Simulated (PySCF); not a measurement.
# C₃H₄BBrF₂: core binding energies at several levels of theory

How much do the core binding energies of C₃H₄BBrF₂ (`B/C(F)=C(\Br)CF`) depend on the level of theory, and what does each level cost?

Computed with PySCF 2.14.0, with density-fitted response routines of our own, on a single molecule in the gas phase. Atoms count from 0, in the outputs and in this text.

## (1) The molecule as given

11 atoms, charge 0, multiplicity 1; geometry from: GFN2-xTB. The atoms were then displaced at random by about 0.01 Å, so the start is not that level's minimum.

Bonds of the start (Å): B0–C1 1.57, C1–F2 1.38, C1–C3 1.32, C3–Br4 1.87, C3–C5 1.54, C5–F6 1.36, B0–H7 1.19, B0–H8 1.14, C5–H9 1.08, C5–H10 1.11.

## (2) Geometry optimisation at PBE0-D3(BJ)/def2-SVP

What the job is given:

```
{"job": {"xc": "PBE0", "basis": "def2-SVP", "d3": "d3bj", "grid": 1, "shake": 0.01, "kind": "geom"}, "charge": 0, "multiplicity": 1}
B      2.236160     0.151560     0.044390
C      0.699210     0.408430    -0.134940
F      0.307730     1.611100    -0.678920
C     -0.305950    -0.392250     0.149030
Br    -0.099150    -2.092190     0.908770
C     -1.773340     0.004220    -0.079770
F     -2.538570    -1.084380    -0.368370
H      2.959620     1.015570    -0.328310
H      2.599570    -0.805040     0.538240
H     -1.852160     0.699850    -0.904510
H     -2.195000     0.457280     0.838720
```

On the command line:

```sh
$ OMP_NUM_THREADS=1 python probes_run.py task.json out
```

The driver reads the jobs from task.json and runs them one after another.

What it wrote:

```text
step   0  E = -2914.12455551  max force = 0.052542
step   1  E = -2914.12948923  max force = 0.009058
step   2  E = -2914.13049119  max force = 0.005087
step   3  E = -2914.13071229  max force = 0.001806
step   4  E = -2914.13075764  max force = 0.002594
step   5  E = -2914.13086557  max force = 0.001090
step   6  E = -2914.13089422  max force = 0.001179
step   7  E = -2914.13093571  max force = 0.000462
step   8  E = -2914.13095227  max force = 0.000215
step   9  E = -2914.13095479  max force = 0.000139
optimisation converged
```

It took 93 s on 1 thread of Arm Neoverse V1, shared host; peak memory 0.53 GiB.

Along the way:

| step | energy from step 0 (eV) | largest force component (eV/Å) |
| --- | --- | --- |
| 0 | 0.0000 | 2.7018 |
| 1 | -0.1343 | 0.4658 |
| 2 | -0.1615 | 0.2616 |
| 3 | -0.1675 | 0.0929 |
| 4 | -0.1688 | 0.1334 |
| 5 | -0.1717 | 0.0561 |
| 6 | -0.1725 | 0.0606 |
| 7 | -0.1736 | 0.0238 |
| 8 | -0.1741 | 0.0111 |
| 9 | -0.1741 | 0.0071 |

Close pairs (by a distance rule), those that changed most:

| bond | before (Å) | after (Å) | change (Å) |
| --- | --- | --- | --- |
| B0–H8 | 1.136 | 1.201 | +0.065 |
| C1–C3 | 1.316 | 1.358 | +0.042 |
| C3–C5 | 1.537 | 1.499 | -0.038 |
| B0–C1 | 1.569 | 1.539 | -0.030 |
| C1–F2 | 1.377 | 1.353 | -0.024 |
| C5–H9 | 1.082 | 1.101 | +0.019 |
| B0–H7 | 1.187 | 1.205 | +0.018 |
| C3–Br4 | 1.873 | 1.866 | -0.007 |

The final coordinates are the input of the step that follows.

| at the end point | value |
| --- | --- |
| point group (found at 0.08 Å tolerance) | C1 |
| rotational constants (GHz, main isotopes) | 2.104, 1.415, 0.867 |
| dipole moment (D) | 0.96 |

## (3) X-ray photoelectron lines: SCAN, X2C

What the job is given:

```
{"job": {"kind": "xps"}, "charge": 0, "multiplicity": 1}
B      2.085702     0.527657     0.498242
C      0.658798     0.485866    -0.076606
F      0.333363     1.460244    -0.957204
C     -0.330131    -0.412555     0.166167
Br    -0.125713    -1.838766     1.352718
C     -1.685065    -0.309784    -0.466810
F     -2.170946    -1.532341    -0.819044
H      2.844598     1.367719     0.086164
H      2.425532    -0.264773     1.334721
H     -1.617667     0.334458    -1.356565
H     -2.381587     0.158044     0.254023
```

Level: delta-SCF UKS SCAN, pcX-2 on the ionised atom, pcseg-1 elsewhere, spin-free X2C.

What it wrote:

```text
ground state, core basis on atom 0 (B), 162 functions
  cycle   1  E = -2939.83159308  |g| = 5.41e-01
  cycle   2  E = -2939.66042672  |g| = 1.07e+00
  cycle   3  E = -2939.87539644  |g| = 2.02e-01
  cycle   4  E = -2939.88419587  |g| = 9.30e-02
  cycle   5  E = -2939.88621699  |g| = 2.31e-02
  cycle   6  E = -2939.88636451  |g| = 9.65e-03
  cycle   7  E = -2939.88639045  |g| = 2.52e-03
  cycle   8  E = -2939.88639183  |g| = 8.06e-04
  cycle   9  E = -2939.88639204  |g| = 2.56e-04
  E(ground) = -2940.03018181 Eh
hole in B 1s of atom 0
  cycle   1  E = -2932.26013769  |g| = 1.15e+00
  cycle   2  E = -2930.10925669  |g| = 2.11e+00
  cycle   3  E = -2932.47463480  |g| = 6.79e-01
  cycle   4  E = -2932.67535094  |g| = 2.17e-01
  cycle   5  E = -2932.68459599  |g| = 1.49e-01
  cycle   6  E = -2932.69838322  |g| = 3.26e-02
  cycle   7  E = -2932.69984917  |g| = 4.09e-02
  cycle   8  E = -2932.70123587  |g| = 2.45e-02
  cycle   9  E = -2932.70192933  |g| = 2.25e-02
  cycle  10  E = -2932.70223780  |g| = 1.11e-02
  cycle  11  E = -2932.70231260  |g| = 3.74e-03
  cycle  12  E = -2932.70231760  |g| = 1.88e-03
  cycle  13  E = -2932.70231911  |g| = 5.14e-04
  cycle  14  E = -2932.70231901  |g| = 1.51e-04
  E(ion) = -2932.84572310 Eh   <S^2> = 1.2422   hole on atom = 1.000   binding energy = 195.499 eV
ground state, core basis on atom 1 (C), 162 functions
  cycle   1  E = -2939.89949843  |g| = 5.85e-02
  cycle   2  E = -2939.89920486  |g| = 3.64e-02
  cycle   3  E = -2939.89868884  |g| = 5.64e-02
  cycle   4  E = -2939.89957839  |g| = 5.26e-03
  cycle   5  E = -2939.89958588  |g| = 1.16e-03
  cycle   6  E = -2939.89958858  |g| = 3.73e-04
  E(ground) = -2940.04256838 Eh
hole in C 1s of atom 1
  cycle   1  E = -2928.56025249  |g| = 1.51e+00
  cycle   2  E = -2923.84627583  |g| = 3.02e+00
  cycle   3  E = -2928.06104767  |g| = 1.52e+00
  cycle   4  E = -2929.00037970  |g| = 5.85e-01
  cycle   5  E = -2929.03448758  |g| = 4.51e-01
  cycle   6  E = -2929.13003901  |g| = 1.72e-01
  cycle   7  E = -2929.14392453  |g| = 3.20e-02
  cycle   8  E = -2929.14449916  |g| = 1.26e-02
  cycle   9  E = -2929.14460637  |g| = 6.09e-03
  cycle  10  E = -2929.14463725  |g| = 3.54e-03
  cycle  11  E = -2929.14465668  |g| = 1.91e-03
  cycle  12  E = -2929.14466391  |g| = 1.17e-03
  cycle  13  E = -2929.14466776  |g| = 5.10e-04
  cycle  14  E = -2929.14466583  |g| = 1.85e-04
  E(ion) = -2929.28779968 Eh   <S^2> = 0.7911   hole on atom = 1.000   binding energy = 292.652 eV
ground state, core basis on atom 2 (F), 162 functions
  cycle   1  E = -2939.93956517  |g| = 1.19e-01
  cycle   2  E = -2939.93805418  |g| = 9.62e-02
  cycle   3  E = -2939.93778687  |g| = 9.52e-02
  cycle   4  E = -2939.93975107  |g| = 2.36e-02
  cycle   5  E = -2939.93989895  |g| = 1.20e-03
  cycle   6  E = -2939.93989726  |g| = 4.70e-04
  E(ground) = -2940.08401064 Eh
hole in F 1s of atom 2
  cycle   1  E = -2913.55954267  |g| = 2.58e+00
  cycle   2  E = -2911.51544308  |g| = 2.75e+00
  cycle   3  E = -2913.41096368  |g| = 1.23e+00
  cycle   4  E = -2914.36228149  |g| = 4.49e-01
  cycle   5  E = -2914.44065675  |g| = 2.21e-01
  cycle   6  E = -2914.45813886  |g| = 1.20e-01
  cycle   7  E = -2914.46597395  |g| = 2.65e-02
  cycle   8  E = -2914.46625354  |g| = 1.03e-02
  cycle   9  E = -2914.46629021  |g| = 2.81e-03
  cycle  10  E = -2914.46629371  |g| = 1.02e-03
  cycle  11  E = -2914.46629705  |g| = 5.21e-04
  cycle  12  E = -2914.46629864  |g| = 3.65e-04
  E(ion) = -2914.61699578 Eh   <S^2> = 0.7574   hole on atom = 1.000   binding energy = 692.993 eV
ground state, core basis on atom 3 (C), 162 functions
  cycle   1  E = -2939.89959281  |g| = 9.01e-02
  cycle   2  E = -2939.89758649  |g| = 1.29e-01
  cycle   3  E = -2939.90014962  |g| = 3.17e-02
  cycle   4  E = -2939.90016465  |g| = 2.78e-02
  cycle   5  E = -2939.90037749  |g| = 2.23e-03
  cycle   6  E = -2939.90037666  |g| = 5.35e-04
  cycle   7  E = -2939.90037678  |g| = 1.54e-04
  E(ground) = -2940.04351233 Eh
hole in C 1s of atom 3
  cycle   1  E = -2928.55841162  |g| = 1.53e+00
  cycle   2  E = -2926.84461282  |g| = 2.45e+00
  cycle   3  E = -2929.00935163  |g| = 6.13e-01
  cycle   4  E = -2929.07309127  |g| = 4.87e-01
  cycle   5  E = -2929.14818955  |g| = 1.52e-01
  cycle   6  E = -2929.15825326  |g| = 4.18e-02
  cycle   7  E = -2929.15898580  |g| = 2.14e-02
  cycle   8  E = -2929.15925562  |g| = 8.83e-03
  cycle   9  E = -2929.15935048  |g| = 7.10e-03
  cycle  10  E = -2929.15942199  |g| = 3.89e-03
  cycle  11  E = -2929.15944713  |g| = 2.22e-03
  cycle  12  E = -2929.15945272  |g| = 6.46e-04
  cycle  13  E = -2929.15945360  |g| = 1.79e-04
  E(ion) = -2929.29977389 Eh   <S^2> = 0.8474   hole on atom = 1.000   binding energy = 292.352 eV
ground state, core basis on atom 5 (C), 162 functions
  cycle   1  E = -2939.89898171  |g| = 5.84e-02
  cycle   2  E = -2939.89887554  |g| = 2.82e-02
  cycle   3  E = -2939.89860137  |g| = 4.21e-02
  cycle   4  E = -2939.89902473  |g| = 9.84e-03
  cycle   5  E = -2939.89905066  |g| = 1.19e-03
  cycle   6  E = -2939.89905441  |g| = 3.44e-04
  E(ground) = -2940.04129248 Eh
hole in C 1s of atom 5
  cycle   1  E = -2928.54528848  |g| = 1.50e+00
  cycle   2  E = -2924.72774480  |g| = 2.82e+00
  cycle   3  E = -2927.12474042  |g| = 1.89e+00
  cycle   4  E = -2929.02513751  |g| = 4.34e-01
  cycle   5  E = -2929.03710436  |g| = 3.89e-01
  cycle   6  E = -2929.08847129  |g| = 1.57e-01
  cycle   7  E = -2929.10057780  |g| = 3.32e-02
  cycle   8  E = -2929.10104253  |g| = 1.73e-02
  cycle   9  E = -2929.10120809  |g| = 5.03e-03
  cycle  10  E = -2929.10122781  |g| = 2.21e-03
  cycle  11  E = -2929.10123594  |g| = 1.26e-03
  cycle  12  E = -2929.10124235  |g| = 9.87e-04
  cycle  13  E = -2929.10124239  |g| = 7.13e-04
  cycle  14  E = -2929.10124496  |g| = 4.94e-04
  E(ion) = -2929.24354396 Eh   <S^2> = 0.7734   hole on atom = 1.000   binding energy = 293.822 eV
ground state, core basis on atom 6 (F), 162 functions
  cycle   1  E = -2939.94027108  |g| = 1.17e-01
  cycle   2  E = -2939.93997280  |g| = 5.74e-02
  cycle   3  E = -2939.93991594  |g| = 6.21e-02
  cycle   4  E = -2939.94043607  |g| = 5.27e-03
  cycle   5  E = -2939.94045077  |g| = 9.15e-04
  cycle   6  E = -2939.94044862  |g| = 4.55e-04
  E(ground) = -2940.08478971 Eh
hole in F 1s of atom 6
  cycle   1  E = -2913.57777775  |g| = 2.58e+00
  cycle   2  E = -2912.46342065  |g| = 2.51e+00
  cycle   3  E = -2913.93678164  |g| = 9.69e-01
  cycle   4  E = -2914.32023399  |g| = 5.26e-01
  cycle   5  E = -2914.40448443  |g| = 3.32e-01
  cycle   6  E = -2914.46775097  |g| = 7.02e-02
  cycle   7  E = -2914.46976152  |g| = 2.22e-02
  cycle   8  E = -2914.46994265  |g| = 1.00e-02
  cycle   9  E = -2914.46998639  |g| = 1.50e-03
  cycle  10  E = -2914.46999335  |g| = 8.36e-04
  cycle  11  E = -2914.46999278  |g| = 4.61e-04
  E(ion) = -2914.62021778 Eh   <S^2> = 0.7572   hole on atom = 1.000   binding energy = 692.926 eV
```

Wall time 51 s (1 thread of Arm Neoverse V1, shared host); peak memory 0.54 GiB.

The holes in one table. −ε is the ground-state orbital energy:

| hole | stands for | environment | ΔSCF (eV) | −ε (eV) | ⟨S²⟩ |
| --- | --- | --- | --- | --- | --- |
| B1s on B0 | B0 | boron bonded to C, 2 H | 195.50 (doubtful) | 180.6 | 1.242 |
| C1s on C1 | C1 | fully substituted alkene carbon bonded to F | 292.65 | 276.2 | 0.791 |
| F1s on F2 | F2 | vinylic fluorine | 692.99 | 667.4 | 0.757 |
| C1s on C3 | C3 | fully substituted alkene carbon bonded to Br | 292.35 | 276.3 | 0.847 |
| C1s on C5 | C5 | allylic sp3 CH2 bonded to F | 293.82 | 276.6 | 0.773 |
| F1s on F6 | F6 | fluorine on an sp3 carbon | 692.93 | 667.0 | 0.757 |

Doubtful: the ion did not converge, its hole moved, or its ⟨S²⟩ is well above 0.75. Rows just under that mark are hardly safer.

## (4) Core-electron binding energies: B3LYP, X2C

The job, as its differences from that of step 3:

```diff
@@ -1,2 +1,2 @@
-{"job": {"kind": "xps"}, "charge": 0, "multiplicity": 1}
+{"job": {"kind": "xps", "xc": "B3LYP"}, "charge": 0, "multiplicity": 1}
 B      2.085702     0.527657     0.498242
```

Method: delta-SCF UKS B3LYP, pcX-2 on the ionised atom, pcseg-1 elsewhere, spin-free X2C.

What it wrote:

```text
ground state, core basis on atom 0 (B), 162 functions
  cycle   1  E = -2939.99285790  |g| = 5.83e-01
  cycle   2  E = -2939.85214804  |g| = 1.04e+00
  cycle   3  E = -2940.05445573  |g| = 1.31e-01
  cycle   4  E = -2940.05732847  |g| = 7.47e-02
  cycle   5  E = -2940.05864356  |g| = 1.21e-02
  cycle   6  E = -2940.05868433  |g| = 4.93e-03
  cycle   7  E = -2940.05869117  |g| = 1.25e-03
  cycle   8  E = -2940.05868955  |g| = 1.96e-04
  E(ground) = -2940.06203698 Eh
hole in B 1s of atom 0
  cycle   1  E = -2932.41799143  |g| = 1.16e+00
  cycle   2  E = -2931.05237817  |g| = 1.78e+00
  cycle   3  E = -2932.69164589  |g| = 4.52e-01
  cycle   4  E = -2932.79993552  |g| = 2.81e-01
  cycle   5  E = -2932.85184974  |g| = 6.27e-02
  cycle   6  E = -2932.85296501  |g| = 5.45e-02
  cycle   7  E = -2932.85487348  |g| = 1.49e-02
  cycle   8  E = -2932.85530856  |g| = 1.15e-02
  cycle   9  E = -2932.85584197  |g| = 8.16e-03
  cycle  10  E = -2932.85644670  |g| = 8.07e-03
  cycle  11  E = -2932.85647186  |g| = 3.82e-03
  cycle  12  E = -2932.85647950  |g| = 1.15e-03
  cycle  13  E = -2932.85648455  |g| = 3.81e-04
  E(ion) = -2932.85981578 Eh   <S^2> = 1.0344   hole on atom = 1.000   binding energy = 195.982 eV
ground state, core basis on atom 1 (C), 162 functions
  cycle   1  E = -2940.06935364  |g| = 4.63e-02
  cycle   2  E = -2940.06920479  |g| = 3.49e-02
  cycle   3  E = -2940.06937585  |g| = 2.07e-02
  cycle   4  E = -2940.06947431  |g| = 4.41e-03
  cycle   5  E = -2940.06947759  |g| = 1.11e-03
  cycle   6  E = -2940.06948047  |g| = 1.67e-04
  E(ground) = -2940.07295573 Eh
hole in C 1s of atom 1
  cycle   1  E = -2928.73622972  |g| = 1.52e+00
  cycle   2  E = -2924.42075493  |g| = 2.95e+00
  cycle   3  E = -2928.70248193  |g| = 1.11e+00
  cycle   4  E = -2929.23198522  |g| = 4.74e-01
  cycle   5  E = -2929.27982628  |g| = 2.57e-01
  cycle   6  E = -2929.30714272  |g| = 1.14e-01
  cycle   7  E = -2929.31334971  |g| = 1.47e-02
  cycle   8  E = -2929.31344455  |g| = 6.44e-03
  cycle   9  E = -2929.31346756  |g| = 2.91e-03
  cycle  10  E = -2929.31347175  |g| = 9.84e-04
  cycle  11  E = -2929.31347347  |g| = 4.66e-04
  E(ion) = -2929.31698617 Eh   <S^2> = 0.7682   hole on atom = 1.000   binding energy = 292.685 eV
ground state, core basis on atom 2 (F), 162 functions
  cycle   1  E = -2940.11538340  |g| = 8.52e-02
  cycle   2  E = -2940.11499475  |g| = 6.43e-02
  cycle   3  E = -2940.11532465  |g| = 4.21e-02
  cycle   4  E = -2940.11558414  |g| = 8.50e-03
  cycle   5  E = -2940.11559935  |g| = 6.78e-04
  cycle   6  E = -2940.11560075  |g| = 1.65e-04
  E(ground) = -2940.11858413 Eh
hole in F 1s of atom 2
  cycle   1  E = -2913.74780970  |g| = 2.60e+00
  cycle   2  E = -2913.09319589  |g| = 2.42e+00
  cycle   3  E = -2914.34682787  |g| = 7.24e-01
  cycle   4  E = -2914.53455519  |g| = 4.85e-01
  cycle   5  E = -2914.66032307  |g| = 5.27e-02
  cycle   6  E = -2914.66107697  |g| = 3.00e-02
  cycle   7  E = -2914.66147705  |g| = 1.07e-02
  cycle   8  E = -2914.66153430  |g| = 3.35e-03
  cycle   9  E = -2914.66154054  |g| = 8.19e-04
  cycle  10  E = -2914.66154092  |g| = 2.75e-04
  E(ion) = -2914.66456402 Eh   <S^2> = 0.7549   hole on atom = 1.000   binding energy = 692.639 eV
ground state, core basis on atom 3 (C), 162 functions
  cycle   1  E = -2940.06954225  |g| = 6.56e-02
  cycle   2  E = -2940.06818746  |g| = 9.63e-02
  cycle   3  E = -2940.06995964  |g| = 1.93e-02
  cycle   4  E = -2940.07001375  |g| = 1.30e-02
  cycle   5  E = -2940.07005300  |g| = 3.95e-04
  cycle   6  E = -2940.07005435  |g| = 1.43e-04
  E(ground) = -2940.07347242 Eh
hole in C 1s of atom 3
  cycle   1  E = -2928.73298505  |g| = 1.53e+00
  cycle   2  E = -2927.35540320  |g| = 2.31e+00
  cycle   3  E = -2929.23178476  |g| = 4.77e-01
  cycle   4  E = -2929.28729611  |g| = 3.24e-01
  cycle   5  E = -2929.32116608  |g| = 8.72e-02
  cycle   6  E = -2929.32438555  |g| = 1.59e-02
  cycle   7  E = -2929.32451768  |g| = 8.30e-03
  cycle   8  E = -2929.32458261  |g| = 3.36e-03
  cycle   9  E = -2929.32462159  |g| = 2.09e-03
  cycle  10  E = -2929.32464159  |g| = 1.74e-03
  cycle  11  E = -2929.32464696  |g| = 5.74e-04
  cycle  12  E = -2929.32464728  |g| = 2.39e-04
  E(ion) = -2929.32807988 Eh   <S^2> = 0.7929   hole on atom = 1.000   binding energy = 292.397 eV
ground state, core basis on atom 5 (C), 162 functions
  cycle   1  E = -2940.06878905  |g| = 4.98e-02
  cycle   2  E = -2940.06857438  |g| = 4.28e-02
  cycle   3  E = -2940.06886516  |g| = 2.16e-02
  cycle   4  E = -2940.06895410  |g| = 9.93e-03
  cycle   5  E = -2940.06897801  |g| = 1.09e-03
  cycle   6  E = -2940.06897960  |g| = 1.84e-04
  E(ground) = -2940.07227957 Eh
hole in C 1s of atom 5
  cycle   1  E = -2928.72011239  |g| = 1.51e+00
  cycle   2  E = -2925.92899828  |g| = 2.63e+00
  cycle   3  E = -2929.00462501  |g| = 7.53e-01
  cycle   4  E = -2929.20127041  |g| = 4.24e-01
  cycle   5  E = -2929.26239927  |g| = 1.18e-01
  cycle   6  E = -2929.26623539  |g| = 8.75e-02
  cycle   7  E = -2929.26971229  |g| = 1.07e-02
  cycle   8  E = -2929.26975519  |g| = 3.98e-03
  cycle   9  E = -2929.26976138  |g| = 2.00e-03
  cycle  10  E = -2929.26976537  |g| = 5.85e-04
  cycle  11  E = -2929.26976590  |g| = 3.06e-04
  E(ion) = -2929.27309645 Eh   <S^2> = 0.7609   hole on atom = 1.000   binding energy = 293.861 eV
ground state, core basis on atom 6 (F), 162 functions
  cycle   1  E = -2940.11615111  |g| = 8.35e-02
  cycle   2  E = -2940.11592519  |g| = 5.25e-02
  cycle   3  E = -2940.11608935  |g| = 3.93e-02
  cycle   4  E = -2940.11630642  |g| = 5.09e-03
  cycle   5  E = -2940.11631465  |g| = 8.31e-04
  cycle   6  E = -2940.11631315  |g| = 2.05e-04
  E(ground) = -2940.11955858 Eh
hole in F 1s of atom 6
  cycle   1  E = -2913.76519259  |g| = 2.60e+00
  cycle   2  E = -2913.03624267  |g| = 2.42e+00
  cycle   3  E = -2914.37040821  |g| = 7.56e-01
  cycle   4  E = -2914.56635831  |g| = 4.33e-01
  cycle   5  E = -2914.64439921  |g| = 1.92e-01
  cycle   6  E = -2914.66312834  |g| = 5.07e-02
  cycle   7  E = -2914.66418017  |g| = 1.51e-02
  cycle   8  E = -2914.66429520  |g| = 3.44e-03
  cycle   9  E = -2914.66430012  |g| = 1.11e-03
  cycle  10  E = -2914.66430019  |g| = 4.26e-04
  E(ion) = -2914.66763535 Eh   <S^2> = 0.7550   hole on atom = 1.000   binding energy = 692.582 eV
```

Run time: 79 s. Hardware: 1 thread of Arm Neoverse V1, shared host; peak memory 0.75 GiB.

The holes in one table. −ε is the ground-state orbital energy:

| hole | stands for | environment | ΔSCF (eV) | −ε (eV) | ⟨S²⟩ |
| --- | --- | --- | --- | --- | --- |
| B1s on B0 | B0 | boron bonded to C, 2 H | 195.98 (doubtful) | 184.2 | 1.034 |
| C1s on C1 | C1 | fully substituted alkene carbon bonded to F | 292.68 | 279.5 | 0.768 |
| F1s on F2 | F2 | vinylic fluorine | 692.64 | 672.8 | 0.755 |
| C1s on C3 | C3 | fully substituted alkene carbon bonded to Br | 292.40 | 279.6 | 0.793 |
| C1s on C5 | C5 | allylic sp3 CH2 bonded to F | 293.86 | 279.9 | 0.761 |
| F1s on F6 | F6 | fluorine on an sp3 carbon | 692.58 | 672.4 | 0.755 |

Doubtful: the ion did not converge, its hole moved, or its ⟨S²⟩ is well above 0.75.

(Part 1 of 4 ends here.)
